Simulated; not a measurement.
# NaNb: what a guessed cell relaxes into, part 2 of 4

Where does this trial cell of NaNb go when cell and atoms are let free?

DFT PBE, scalar-relativistic, plane waves, PAW.

## Step 5: Full relaxation

The end of the coarse run is made exact in the group found at a tolerance of 0.06 Å and reduced to its primitive cell.

The input, input.yaml:

```yaml
crystal:
  lattice:
    - [0.0, 3.1487272851, 3.1487272851]
    - [3.1487272851, 0.0, 3.1487272851]
    - [3.1487272851, 3.1487272851, 0.0]
  atoms:
    - { symbol: Na, position: [0.25, 0.25, 0.25], spin: 0.17 }
    - { symbol: Nb, position: [0.0, 0.0, 0.0], spin: 2.68 }
basis:
  ecutwfc: 420
kpoints:
  mp_grid: { grid: [16, 16, 16] }
hamiltonian:
  xc: pbe
scf:
  occupations: { method: gaussian, width: 0.1 }
output:
  forces: true
  stress: true
  eigenvalues: true
  populations: true
magnetization:
  spin_polarized: true
relax:
  adjacent_minimum: "off"
  f_tol: 0.01
  max_steps: 80
  cell: { stress_tol: 0.05 }
```

Run with:

```console
$ dft run input.yaml --threads 1 --pin off --max-ram 2560MiB --backend cpu --events-out ev --progress --plain --runs-dir out
```

Output:

```text
Warning: RAYON_NUM_THREADS=1 ignored (pool sized by the plan → 1); use --threads N
Engine: dft, aarch64-unknown-linux-gnu
Pseudopotentials: kind: paw
Pseudopotential: Na, paw, valence charge 9, recommended cutoff 420 eV (normal), Na.paw
Pseudopotential: Nb, paw, valence charge 13, recommended cutoff 420 eV (normal), Nb.paw
Functional definition: PBE
  parameter kappa = 0.804
  parameter beta = 0.06672455060314922
  exchange = pbe_x(kappa = kappa, mu = beta*pi^2/3)
  correlation = pbe_c(beta = beta)
Crystal: 2 atoms, lattice volume = 62.436 Å³
Basis set: ecut = 420 eV, 1243 PW (Γ), exchange–correlation on 60×60×60 points (8 copies of the dense FFT grid, shifted against one another)
Bands: 17, of which v1, the nominal top of the filled ones, is band 11 counted from 1 (10 counted from 0)
Symmetry: 24 space group operations
Space group: F-43m (ITA 216), of the structure as read, at distance tolerance 4.0e-5 Å
Magnetic group: BNS 216.74 (UNI 1576), of the structure as read, at distance tolerance 4.0e-5 Å
k-points: 145 of 4096 (time reversal used)
Non-local potential: Na, projectors of the file, l = 0: 3, l = 1: 2, l = 2: 1
Non-local potential: Nb, projectors of the file, l = 0: 3, l = 1: 2, l = 2: 2, l = 3: 1
PAW form: soft (Blöchl's): semilocal exchange-correlation on the pseudo side does not see the compensation charge
PAW one-centre angular grid: Na, 110 points (default); XC on 64 Gauss nodes
PAW one-centre angular grid: Nb, 590 points (default); XC on 64 Gauss nodes
Initial density: superposition of atomic densities (chi_scale 0.1, normalization cell)
Starting moments: Σ|m| = 2.85 μB on 2 of 2 sites
Initial wavefunctions: pseudopotential atomic-orbital guess
Functional: x = pbe(κ = 0.804, μ = 0.2195149727645171), c = pbe(β = 0.06672455060314922)
SCF iter   1: F=—  HF=-6032.523926 eV  |F-HF|=—  |Δ(HF+E_count)|=         —  Δρ=1.19e-2 (↑1.19e-2 ↓1.15e-2)  dr2=6.89e-1  dr2_m=6.81e-3  M=3.011 μB ∫|m|=3.011 μB  β_m=0.30  ethr=3.10e-3  ⟨swp⟩=5.5  Hψ=23556  notcnv=0
Mixer restart at iter 1: flushing history
preconditioner: auto → Kerker (q_TF=auto, 2.293 Å⁻¹)  [metal: Δε(μ)=0.001 eV  Ē_g=3.647 eV  σ=0.100 eV  W_gap=0.01  n_scr=14 (ndim 8)  ℏωp=11.5 eV  f_vac=0.000  D(μ)=4.66/eV (n_scr^D=58)]
spin=Collinear: Kerker preconditioning applied to the charge; magnetization (m = ρ↑ − ρ↓) channel mixes plain (no charge-response kernel on spin).
SCF iter   2: F=—  HF=-6032.499008 eV  |F-HF|=—  |Δ(HF+E_count)|=   2.49e-2  Δρ=9.61e-3 (↑7.09e-3 ↓9.61e-3)  dr2=3.55e-1  dr2_m=5.29e-3  M=3.064 μB ∫|m|=3.065 μB  β_m=0.64  ethr=3.10e-3  ⟨swp⟩=1.6  Hψ=7765  notcnv=0  defer=3
SCF iter   3: F=—  HF=-6032.447444 eV  |F-HF|=—  |Δ(HF+E_count)|=   5.16e-2  Δρ=5.90e-3 (↑5.90e-3 ↓4.37e-3)  dr2=1.17e-2  dr2_m=1.29e-2  M=3.350 μB ∫|m|=3.354 μB  β_m=0.82  ethr=1.61e-3  ⟨swp⟩=2.2  Hψ=7692  notcnv=0  defer=299
SCF iter   4: F=—  HF=-6032.581401 eV  |F-HF|=—  |Δ(HF+E_count)|=         —  Δρ=1.02e-2 (↑1.02e-2 ↓5.62e-3)  dr2=4.40e-2  dr2_m=3.43e-2  M=3.955 μB ∫|m|=3.956 μB  β_m=0.82  ethr=5.32e-5  ⟨swp⟩=2.2  Hψ=9452  notcnv=0  defer=299
Mixer restart at iter 4: flushing history
SCF iter   5: F=—  HF=-6032.585163 eV  |F-HF|=—  |Δ(HF+E_count)|=   3.76e-3  Δρ=3.14e-3 (↑3.14e-3 ↓1.48e-3)  dr2=1.20e-2  dr2_m=2.15e-3  M=4.039 μB ∫|m|=4.039 μB  β_m=0.91  ethr=5.32e-5  ⟨swp⟩=2.0  Hψ=8065  notcnv=0  defer=299
SCF iter   6: F=—  HF=-6032.583302 eV  |F-HF|=—  |Δ(HF+E_count)|=   1.86e-3  Δρ=8.14e-4 (↑8.14e-4 ↓5.43e-4)  dr2=5.36e-4  dr2_m=1.44e-4  M=4.065 μB ∫|m|=4.065 μB  β_m=0.96  ethr=5.32e-5  ⟨swp⟩=2.0  Hψ=6521  notcnv=0  defer=300
SCF iter   7: F=—  HF=-6032.584341 eV  |F-HF|=—  |Δ(HF+E_count)|=   1.04e-3  Δρ=1.97e-4 (↑1.97e-4 ↓1.35e-4)  dr2=3.47e-5  dr2_m=6.90e-6  M=4.059 μB ∫|m|=4.059 μB  β_m=0.98  ethr=2.44e-6  ⟨swp⟩=2.5  Hψ=8105  notcnv=0  defer=300
SCF iter   8: F=—  HF=-6032.584420 eV  |F-HF|=—  |Δ(HF+E_count)|=   7.83e-5  Δρ=4.47e-5 (↑3.13e-5 ↓4.47e-5)  dr2=5.79e-6  dr2_m=1.88e-7  M=4.059 μB ∫|m|=4.059 μB  β_m=0.99  ethr=1.58e-7  ⟨swp⟩=2.1  Hψ=6791  notcnv=0  defer=300
SCF iter   9: F=—  HF=-6032.584428 eV  |F-HF|=—  |Δ(HF+E_count)|=   8.69e-6  Δρ=1.87e-5 (↑1.18e-5 ↓1.87e-5)  dr2=1.19e-6  dr2_m=1.99e-8  M=4.059 μB ∫|m|=4.059 μB  β_m=0.99  ethr=2.63e-8  ⟨swp⟩=2.0  Hψ=5859  notcnv=0  defer=300
SCF iter  10: F=—  HF=-6032.584429 eV  |F-HF|=—  |Δ(HF+E_count)|=   9.22e-7  Δρ=7.73e-6 (↑7.73e-6 ↓7.57e-6)  dr2=1.41e-7  dr2_m=2.20e-9  M=4.059 μB ∫|m|=4.059 μB  β_m=0.91  ethr=5.42e-9  ⟨swp⟩=2.8  Hψ=7948  notcnv=0  defer=300
SCF iter  11: F=-6032.584429 eV  HF=-6032.584429 eV  |F-HF|=4.23e-9  |Δ(HF+E_count)|=   4.85e-8  Δρ=4.13e-6 (↑4.13e-6 ↓2.85e-6)  dr2=3.03e-8  dr2_m=2.25e-9  M=4.059 μB ∫|m|=4.059 μB  ethr=4.55e-10  ⟨swp⟩=4.6  Hψ=20102  notcnv=0
SCF 1 converged in 11 iterations: F = -6032.584429 eV  dr2 = 3.03e-8
relax step   1: F+E_penalty+E_count = -6032.58442927 eV  Δ(F+E_penalty+E_count) = +0.000e0 eV  max|allowed force component| = 5.320e-17 eV/Å  Δτ_max = 0.0000 Å  P = +4.569 GPa  Ω = 62.436 Å³  (11 SCF iters, dr2 threshold 1.00e-7 eV, accepted)
[... from here on, the SCF cycles and remarks between the steps are left out ...]
relax step   2: F+E_penalty+E_count = -6032.77562774 eV  Δ(F+E_penalty+E_count) = -1.912e-1 eV  max|allowed force component| = 6.765e-17 eV/Å  Δτ_max = 0.0000 Å  P = +2.041 GPa  Ω = 72.020 Å³  energy of the carried Pulay correction = -6.861e-4 eV  (10 SCF iters, dr2 threshold 2.00e-7 eV, accepted)
relax step   3: F+E_penalty+E_count = -6032.85077282 eV  Δ(F+E_penalty+E_count) = -7.515e-2 eV  max|allowed force component| = 3.007e-17 eV/Å  Δτ_max = 0.0000 Å  P = +0.484 GPa  Ω = 82.161 Å³  energy of the carried Pulay correction = -1.314e-3 eV  (10 SCF iters, dr2 threshold 2.00e-7 eV, accepted)
relax step   4: F+E_penalty+E_count = -6032.85676568 eV  Δ(F+E_penalty+E_count) = -5.993e-3 eV  max|allowed force component| = 3.180e-17 eV/Å  Δτ_max = 0.0000 Å  P = +0.052 GPa  Ω = 85.921 Å³  energy of the carried Pulay correction = -1.525e-3 eV  (7 SCF iters, dr2 threshold 2.00e-7 eV, accepted)
relax step   5: F+E_penalty+E_count = -6032.85681713 eV  Δ(F+E_penalty+E_count) = -5.145e-5 eV  max|allowed force component| = 3.296e-17 eV/Å  Δτ_max = 0.0000 Å  P = +0.000 GPa  Ω = 86.398 Å³  energy of the carried Pulay correction = -1.551e-3 eV  (7 SCF iters, dr2 threshold 6.81e-9 eV, accepted)
relax step   6: F+E_penalty+E_count = -6032.86519126 eV  Δ(F+E_penalty+E_count) = -8.374e-3 eV  max|allowed force component| = 3.094e-17 eV/Å  Δτ_max = 0.0000 Å  P = +0.209 GPa  Ω = 86.398 Å³  stress off target by 2.09e-1 GPa  SCF on the basis re-selected at this cell (its energy is not comparable with the rows above)  (11 SCF iters)
relax step   7: F+E_penalty+E_count = -6032.86673680 eV  Δ(F+E_penalty+E_count) = -1.546e-3 eV  max|allowed force component| = 4.452e-17 eV/Å  Δτ_max = 0.0000 Å  P = +0.066 GPa  Ω = 88.336 Å³  energy of the carried Pulay correction = -9.834e-5 eV  (7 SCF iters, dr2 threshold 1.09e-7 eV, accepted)
relax step   8: F+E_penalty+E_count = -6032.86688099 eV  Δ(F+E_penalty+E_count) = -1.442e-4 eV  max|allowed force component| = 3.065e-17 eV/Å  Δτ_max = 0.0000 Å  P = +0.011 GPa  Ω = 89.131 Å³  energy of the carried Pulay correction = -1.433e-4 eV  (7 SCF iters, dr2 threshold 1.07e-8 eV, accepted)
relax step   9: F+E_penalty+E_count = -6032.86699981 eV  Δ(F+E_penalty+E_count) = -1.188e-4 eV  max|allowed force component| = 2.602e-17 eV/Å  Δτ_max = 0.0000 Å  P = +0.008 GPa  Ω = 89.131 Å³  stress off target by 8.12e-3 GPa  SCF on the basis re-selected at this cell (its energy is not comparable with the rows above)  (9 SCF iters)
basis re-selected at this cell: Δ(F+E_penalty+E_count) = -1.188e-4 eV, ΔP = -0.003 GPa vs the last step (what re-selecting the basis moved, of the pressure what is left beyond the Pulay correction that the steps carried, after the strain that the cell walked since its last selection, with what the two solves' SCF thresholds leave and, on support functions, any second-order correction that the steps lacked; it is no measure of the basis error at this ecutwfc). This SCF's stress stands 8.12e-3 GPa from its target on what of the cell is left free (relax.cell.stress_tol is 5.00e-2 GPa) and its largest allowed force component is 2.60e-17 eV/Å (relax.f_tol is 1.00e-2 eV/Å): within both
SCF converged after 9 iterations
Magnetization: 4.4860 μB (13.2430 up, 8.7570 down)
Absolute magnetization: 4.4861 μB (∫|ρ↑−ρ↓|, with the PAW one-centre terms)
Spin contamination: 0.0115 ħ² per cell (⟨S²⟩ above its minimum at these occupations)
Per-site moments (μB) at R_I (Å): [(0.15085011696672457, 1.2665446857095404), (2.914489261974668, 1.2665446857095404)]
Free energy (F): -6032.867000 eV
Harris-Foulkes:  -6032.867000 eV  (|F-HF|=9.25e-10)
Internal energy: -6032.829656 eV  (E = F + TS)
E sigma→0 (E₀):  -6032.848328 eV
Entropy (-TS):   -0.037344 eV (-18.672 meV/atom)
Fermi energy:    2.857311 eV
--- Per-component energies (eV) ---
  E_band       = -483.298826
  E_kinetic    = 512.045899
  E_local      = -2937.615163  (includes V_loc(G=0)·N_el)
  E_nonlocal   = 242.116869
  E_hartree    = 1053.182330
  E_xc         = -209.505755
  E_vxc        = -256.412796  (∫ρ·V_xc dr)
  E_paw        = -3338.678886  (= ΣΔE_a)
  E_vpaw       = -149.798138  (= ΣTr[D̂ρ^β])
  E_aug_tail   = -0.000027  (compensation charges beyond the density's cutoff)
  E_ewald      = -1354.374924
  E_smearing   = -0.037344  (= −TS)
  E_closure    = -0.000000  (closes the sum)
  Σ components = -6032.867000   (vs F -6032.867000, Δ=0.00e0)
--- Forces (eV/Å), atoms counted from 1 ---
  atom   1  Na     0.00000000    -0.00000000    -0.00000000
  atom   2  Nb    -0.00000000     0.00000000     0.00000000
  max |Σ_I F_I| component: 2.20e-17 eV/Å
--- Stress (GPa, compression-positive) ---
        0.008119      -0.000000      -0.000000
       -0.000000       0.008119       0.000000
       -0.000000      -0.000000       0.008119
  P = ⅓ Tr σ = 0.0081 GPa (0.081 kbar)
--- Band table (eV; the first three rows and the last of 290) ---
  k-point 0 ↑: bands = ["-52.4133", "-49.5010", "-28.6552", "-28.6552", "-28.6552", "-21.4314", "-21.4314", "-21.4314", "-0.5998", "2.3119", "2.3119", "2.3119", "2.6646", "2.6646", "8.1115", "8.1115", "8.1115"]
  k-point 1 ↑: bands = ["-52.4133", "-49.5010", "-28.6552", "-28.6552", "-28.6552", "-21.4314", "-21.4314", "-21.4314", "-0.5621", "2.3031", "2.3209", "2.3209", "2.6614", "2.6614", "7.7760", "8.0852", "8.0852"]
  k-point 2 ↑: bands = ["-52.4132", "-49.5010", "-28.6555", "-28.6552", "-28.6552", "-21.4315", "-21.4314", "-21.4314", "-0.4501", "2.2790", "2.3441", "2.3441", "2.6556", "2.6556", "7.0467", "8.0068", "8.0068"]
  k-point 144 ↓: bands = ["-50.6044", "-49.4533", "-26.5841", "-26.5834", "-26.5830", "-21.3868", "-21.3850", "-21.3847", "3.5781", "3.7157", "3.9896", "4.1403", "5.2445", "5.2589", "5.7473", "6.0634", "6.8781"]
--- Relaxed structure (7 steps of the walk, 7 accepted, 2 SCFs on fresh bases) ---
  F+E_penalty+E_count = -6032.86699981 eV   max|allowed force component| = 2.602e-17 eV/Å   (the final SCF, on the basis selected at the relaxed cell)
  cell:  # Å, volume = 89.1308 Å³
    - [6.839015801642714e-33, 3.5454056496246937, 3.5454056496246937]
    - [3.5454056496246937, -2.510230415727735e-33, 3.5454056496246937]
    - [3.5454056496246937, 3.5454056496246937, -3.210844186706176e-33]
  atoms:
    - { symbol: Na, position: [0.25, 0.25, 0.25] }
    - { symbol: Nb, position: [-9.213030269279556e-34, 4.676600427144669e-34, 8.779775733794762e-34] }
--- Löwdin populations: 2 sites ---
  site symbol       q [e]    m [muB]
     0     Na      8.7579     0.0669
     1     Nb     13.1703     4.3642
  spilling = 0.003263 (of n_electrons = 22.000000)
```

Run time: 5 min. Hardware: 1 thread of Arm Neoverse V2, shared host; peak memory 0.75 GiB.

Step by step:

| step | energy from step 1 (eV/cell) | largest force component (eV/Å) | pressure (GPa) | volume (Å³) |
| --- | --- | --- | --- | --- |
| 1 | 0.0000 | 0.0000 | 4.57 | 62.44 |
| 2 | -0.1912 | 0.0000 | 2.04 | 72.02 |
| 3 | -0.2663 | 0.0000 | 0.48 | 82.16 |
| 4 | -0.2723 | 0.0000 | 0.05 | 85.92 |
| 5 | -0.2724 | 0.0000 | 0.00 | 86.40 |
| 6 | -0.2808 | 0.0000 | 0.21 | 86.40 |
| 7 | -0.2823 | 0.0000 | 0.07 | 88.34 |
| 8 | -0.2825 | 0.0000 | 0.01 | 89.13 |
| 9 | -0.2826 | 0.0000 | 0.01 | 89.13 |

Step 1 is the start. Steps 6, 9 each repeat the geometry before them on a plane-wave basis chosen anew, so the energy can jump there without any move.

Lengths and angles in the start's conventional setting:

|  | before | after | change |
| --- | --- | --- | --- |
| a (Å) | 6.297 | 7.091 | +12.6 % |
| b (Å) | 6.297 | 7.091 | +12.6 % |
| c (Å) | 6.297 | 7.091 | +12.6 % |
| volume (Å³/atom) | 31.22 | 44.57 | +42.8 % |
| shortest distance (Å) | 2.727 | 3.070 | +12.6 % |
| space group (0.01 Å) | F-43m | F-43m | same |

The run keeps the 24 symmetry operations of the start, so it could not have lowered the symmetry.

Site by site:

```csv
atom,moment in the atom's sphere (μB),Löwdin electrons
Na1,0.15,8.76
Nb2,2.91,13.17
```

[end of part 2 of 4]
